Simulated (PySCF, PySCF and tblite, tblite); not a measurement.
# C6H10O: conformers and averaged spectra, part 3 of 3

PySCF and tblite. Atoms count from 0. The steps go on from the part before.

## 15. Couplings, conformer 3: B3LYP/pcSseg-1+pcJ-1

Job settings and geometry (Å):

```
{"job": {"xc": "B3LYP", "basis": {"default": "pcSseg-1", "H": "pcJ-1"}, "nuclei": ["H", "F", "P", "Si", "B"], "kind": "j"}, "charge": 0, "multiplicity": 1}
C      2.495664     0.173277     0.108575
C      1.704294     0.470432    -0.927133
C      0.250471     0.171339    -1.040096
O     -0.315292     0.392961    -2.089746
C     -0.506017    -0.367386     0.167165
C     -1.777124    -1.078002    -0.270416
C     -0.806950     0.791207     1.124509
H      2.120349    -0.326576     1.006243
H      3.561167     0.418141     0.093211
H      2.109942     0.961136    -1.818300
H      0.148865    -1.084982     0.690527
H     -1.554469    -1.930562    -0.928675
H     -2.424344    -0.391088    -0.834277
H     -2.333033    -1.450549     0.602884
H      0.107834     1.302746     1.457990
H     -1.450834     1.536649     0.631784
H     -1.337522     0.423288     2.015844
```

What it wrote:

```text
coarse grid: 13808 points
cycle   1  E = -309.6221287667  dE =  6.879e-01  |g| = 8.785e-01  |ddm| = 3.225e+00
cycle   2  E = -309.0925254333  dE =  5.296e-01  |g| = 1.828e+00  |ddm| = 3.027e+00
cycle   3  E = -309.7667089494  dE = -6.742e-01  |g| = 2.564e-01  |ddm| = 2.513e+00
cycle   4  E = -309.7816720534  dE = -1.496e-02  |g| = 7.798e-02  |ddm| = 2.718e-01
cycle   5  E = -309.7829756089  dE = -1.304e-03  |g| = 2.414e-02  |ddm| = 7.551e-02
cycle   6  E = -309.7830996061  dE = -1.240e-04  |g| = 9.314e-03  |ddm| = 2.573e-02
cycle   7  E = -309.7831209447  dE = -2.134e-05  |g| = 2.588e-03  |ddm| = 8.906e-03
cycle   8  E = -309.7831223863  dE = -1.442e-06  |g| = 6.435e-04  |ddm| = 2.437e-03
final grid: 132176 points
cycle   9  E = -309.8512736720  dE = -3.943e-05  |g| = 7.123e-03  |ddm| = 2.469e-02
cycle  10  E = -309.8512528385  dE =  2.083e-05  |g| = 1.227e-02  |ddm| = 1.461e-02
cycle  11  E = -309.8512843202  dE = -3.148e-05  |g| = 2.690e-03  |ddm| = 1.117e-02
cycle  12  E = -309.8512857204  dE = -1.400e-06  |g| = 1.937e-04  |ddm| = 2.281e-03
cycle  13  E = -309.8512857272  dE = -6.762e-09  |g| = 1.069e-04  |ddm| = 3.022e-04
cycle  14  E = -309.8512857300  dE = -2.817e-09  |g| = 1.947e-05  |ddm| = 1.098e-04
cycle  15  E = -309.8512857301  dE = -7.458e-11  |g| = 8.071e-06  |ddm| = 2.133e-05
converged SCF energy = -309.8512857301

Indirect spin-spin couplings (Hz)
  i      j    bonds     total        FC       PSO       DSO        SD
  7 H    8 H    2      0.734     0.892     3.122    -3.281         -
  7 H    9 H    3     19.778    20.665     2.180    -3.066         -
  7 H   10 H    5     -0.163    -0.707    -2.722     3.267         -
  7 H   14 H    6      0.265    -0.025    -1.548     1.838         -
  8 H    9 H    3     12.623    13.036     0.168    -0.582         -
  8 H   10 H    5     -0.168    -0.016     0.671    -0.823         -
  8 H   11 H    6     -0.172    -0.020     0.675    -0.827         -
  8 H   15 H    6     -0.175     0.002     0.829    -1.006         -
  8 H   16 H    6     -0.162    -0.002     0.806    -0.966         -
  9 H   10 H    4     -0.316    -0.049     1.264    -1.531         -
  9 H   13 H    5      0.515     0.716     1.124    -1.325         -
 10 H   11 H    3      3.854     3.894     0.099    -0.138         -
 10 H   12 H    3     14.352    14.704     2.269    -2.622         -
 10 H   13 H    3      3.183     3.241     0.210    -0.268         -
 10 H   14 H    3      3.623     3.655     0.086    -0.118         -
 10 H   15 H    3     15.498    15.858     2.245    -2.605         -
 10 H   16 H    3      5.514     5.560     0.149    -0.195         -
 11 H   12 H    2    -15.257   -15.191     2.082    -2.147         -
 11 H   13 H    2    -13.447   -13.334     2.310    -2.424         -
 11 H   14 H    4      3.440     3.667     1.515    -1.741         -
 11 H   15 H    4     -0.511    -0.280     1.308    -1.539         -
 12 H   13 H    2    -13.205   -13.099     2.260    -2.365         -
 12 H   14 H    4     -0.513    -0.284     1.246    -1.476         -
 12 H   16 H    4     -0.446    -0.313     0.415    -0.548         -
 13 H   14 H    4     -0.188     0.032     1.231    -1.451         -
 13 H   15 H    4     -0.407    -0.286     0.355    -0.476         -
 14 H   15 H    2    -14.129   -14.038     2.121    -2.211         -
 14 H   16 H    2    -14.042   -13.936     2.240    -2.346         -
 15 H   16 H    2    -14.165   -14.054     2.201    -2.313         -
```

Run time: 31 s. Hardware: 1 thread of Arm Neoverse V1, shared host; peak memory 1.1 GiB.

This run: HOMO -7.00 eV, LUMO -1.88 eV; dipole 3.10 D.

## 16. Averages: properties at wB97X-D/pcSseg-1 in chloroform

Job settings and geometry (Å):

```
{"job": {"study": "conf", "smiles": "C=CC(=O)C(C)C", "search": {"seed": 4132, "n_embed": 90, "ff_keep": 18, "window": 3.0, "nmax": 8, "temps": [180, 230, 298.15, 330, 400], "t_ref": 298.15, "order": 0.002, "geom": true}, "level": {"nmr": {"xc": "wB97X-D", "basis": "pcSseg-1", "solvent": "chloroform"}, "sp": {"xc": "PBE0", "basis": "def2-TZVP", "solvent": "chloroform"}, "j": {"xc": "B3LYP", "basis": {"default": "pcSseg-1", "H": "pcJ-1"}, "nuclei": ["H", "F", "P", "Si", "B"], "top": 4}}, "kind": "conf"}, "charge": 0, "multiplicity": 1}
C      2.835030    -0.744591     0.357398
C      1.609806    -0.563004     0.856767
C      0.724676     0.522203     0.336466
O      1.109920     1.302117    -0.506712
C     -0.683045     0.583229     0.907465
C     -1.478052    -0.638775     0.435394
C     -1.370269     1.887305     0.543042
H      3.187004    -0.088811    -0.445091
H      3.503158    -1.526841     0.725390
H      1.227144    -1.200367     1.660609
H     -0.576754     0.511222     2.006586
H     -2.482320    -0.639764     0.885055
H     -0.989263    -1.587392     0.704194
H     -1.597381    -0.620228    -0.659259
H     -2.381642     1.929653     0.973928
H     -0.800049     2.754745     0.904876
H     -1.450559     1.986237    -0.549395
```

What it wrote:

```text
conformer  sym    E(xTB)   E(DFT)   G(298.15 K)  weight  dipole/D
    1     C1      0.000    0.001    0.000   0.5093    3.388
    2     Cs      0.289    0.736    1.206   0.0666    3.448
    3     C1      0.935    0.000    0.108   0.4242    4.017

mean shielding (ppm) by class
class atoms           180 K      230 K   298.15 K      330 K      400 K
  0 C  0             43.271     43.249     43.222     43.211     43.191
  1 C  1             41.992     42.078     42.196     42.245     42.338
  2 C  2            -26.712     -26.71    -26.698    -26.692    -26.679
  3 O  3           -264.183   -264.227   -264.145   -264.092   -263.973
  4 C  4            144.407    144.344    144.246    144.204    144.123
  5 C  5,6           165.15    165.145    165.143    165.144    165.145
  6 H  7             24.479     24.478     24.476     24.475     24.473
  7 H  8             24.927     24.927     24.927     24.928     24.928
  8 H  9             24.824     24.822     24.818     24.816     24.812
  9 H  10            28.736      28.74     28.746     28.749     28.754
 10 H  11,12,13      30.268     30.267     30.266     30.265     30.264
```

Wall time 4 min (1 thread of Arm Neoverse V1, shared host). This counts the runs that the step sums up.

The search (ETKDG and KDG, MMFF94s, GFN2-xTB) embedded 90 structures, kept 4 distinct ones after the force field and 4 after xTB; 3 were carried on (window 3.0 kcal/mol at the search's own energies). Energies: PBE0/def2-TZVP in chloroform with D3(BJ).

Conformer by conformer (298 K):

| no. | group | mirror pair | ΔE xTB | ΔE DFT | ΔG | weight (%) | μ (D) | C0–C1–C2–O3 (°) | O3–C2–C4–C5 (°) | A, B, C (GHz) |
| --- | --- | --- | --- | --- | --- | --- | --- | --- | --- | --- |
| 1 | C1 | yes | 0.00 | 0.00 | 0.00 | 50.9 | 3.39 | -3 | 111 | 4.69, 1.81, 1.45 |
| 2 | Cs | no | 0.29 | 0.74 | 1.21 | 6.7 | 3.45 | 0 | -117 | 3.98, 1.77, 1.67 |
| 3 | C1 | yes | 0.94 | 0.00 | 0.11 | 42.4 | 4.02 | -174 | 23 | 3.68, 2.09, 1.61 |

Energies in kcal/mol. ΔG holds xTB vibrations and rotation, symmetry numbers and mirror pairs.

Weights (%) by temperature:

| no. | 180 K | 230 K | 298 K | 330 K | 400 K |
| --- | --- | --- | --- | --- | --- |
| 1 | 54.0 | 52.5 | 50.9 | 50.3 | 49.3 |
| 3 | 43.2 | 43.0 | 42.4 | 42.2 | 41.6 |
| 2 | 2.9 | 4.6 | 6.7 | 7.5 | 9.1 |

Other ways of weighting, at the same temperature:

| scheme | 1 | 3 | 2 | mean μ (D) |
| --- | --- | --- | --- | --- |
| DFT free energy | 51 | 42 | 7 | 3.66 |
| DFT energy, symmetry counted | 47 | 47 | 7 | 3.69 |
| DFT energy alone | 44 | 44 | 13 | 3.67 |
| xTB energy, symmetry counted | 66 | 14 | 20 | 3.49 |
| xTB free energy | 69 | 12 | 19 | 3.47 |
| lowest conformer only | 100 | 0 | 0 | 3.39 |
| equal weights | 33 | 33 | 33 | 3.62 |
| conformers found from three starts alone | 100 | 0 | 0 | 3.39 |

Shifts against references run at the same level (¹⁷O H2O 339.6, ¹³C TMS 185.3, ¹H TMS 31.36 ppm of shielding), by class of atoms, at 298 K:

| atoms | environment | no. 1 | no. 3 | no. 2 | average |
| --- | --- | --- | --- | --- | --- |
| C2 | ketone carbonyl carbon | 210.4 | 214.1 | 210.7 | 212.0 |
| C1 | α carbon of a C=C–C=O unit | 141.4 | 146.0 | 137.0 | 143.1 |
| C0 | β carbon of a C=C–C=O unit | 142.1 | 141.8 | 143.3 | 142.1 |
| C4 | sp3 CH α to a carbonyl | 44.1 | 36.4 | 46.8 | 41.0 |
| C5, C6 | methyl carbon | 19.3 | 21.2 | 19.9 | 20.1 |
| H7 | hydrogen on a β carbon of a C=C–C=O unit | 7.03 | 6.68 | 7.05 | 6.89 |
| H9 | hydrogen on an α carbon of a C=C–C=O unit | 6.77 | 6.23 | 6.84 | 6.54 |
| H8 | hydrogen on a β carbon of a C=C–C=O unit | 6.29 | 6.62 | 6.35 | 6.43 |
| H10 | hydrogen on an sp3 CH α to a carbonyl | 2.34 | 3.00 | 2.22 | 2.62 |
| H11, H12, H13 and 3 more | hydrogen on a methyl carbon | 1.09 | 1.10 | 1.15 | 1.10 |
| O3 | ketone oxygen | 581.3 | 632.8 | 590.7 | 603.8 |

Couplings (Hz, B3LYP/pcSseg-1+pcJ-1; one pair named for each class, the eight largest averages at most for each number of bonds), from conformers that hold 100 % of the weight:

| pair | bonds | no. 1 | no. 3 | no. 2 | average |
| --- | --- | --- | --- | --- | --- |
| H11–H12 | 2 | -14.1 | -14.0 | -14.3 | -14.1 |
| H7–H8 | 2 | 2.9 | 0.7 | 3.2 | 2.0 |
| H7–H9 | 3 | 17.8 | 19.8 | 17.9 | 18.7 |
| H8–H9 | 3 | 11.0 | 12.6 | 11.1 | 11.7 |
| H10–H11 | 3 | 7.7 | 7.7 | 7.9 | 7.7 |

Effective distances for nuclear Overhauser effects, ⟨r⁻⁶⟩^(−1/6) as a mean over all pairs of two classes, so longer than the nearest pair where a class holds remote atoms (Å): H7···H8 1.87; H7···H10 2.46; H8···H9 2.47; H10···H11 2.62; H9···H10 2.77; H7···H9 3.09; H9···H11 3.38; H7···H11 3.84.

## 17. Results

This closing draws on all 3 parts.

| quantity | value |
| --- | --- |
| conformers | 3; the first in weight is no. 1 (C1), 51 % at 298 K |
| root-mean-square dipole | 3.67 D |
| averaged ¹³C shifts (wB97X-D/pcSseg-1 in chloroform) | 212.0, 143.1, 142.1, 41.0, 20.1 ppm |
| averaged ¹H shifts (wB97X-D/pcSseg-1 in chloroform) | 6.89, 6.54, 6.43, 2.62, 1.10 ppm |

What this shows: Conformer 1 leads with 51 % at 298 K, and its share goes from 54 % at 180 K to 49 % at 400 K. Among conformers over 5 %, C4 differs by 10.4 ppm, while the average moves by 0.3 ppm from 180 to 400 K.
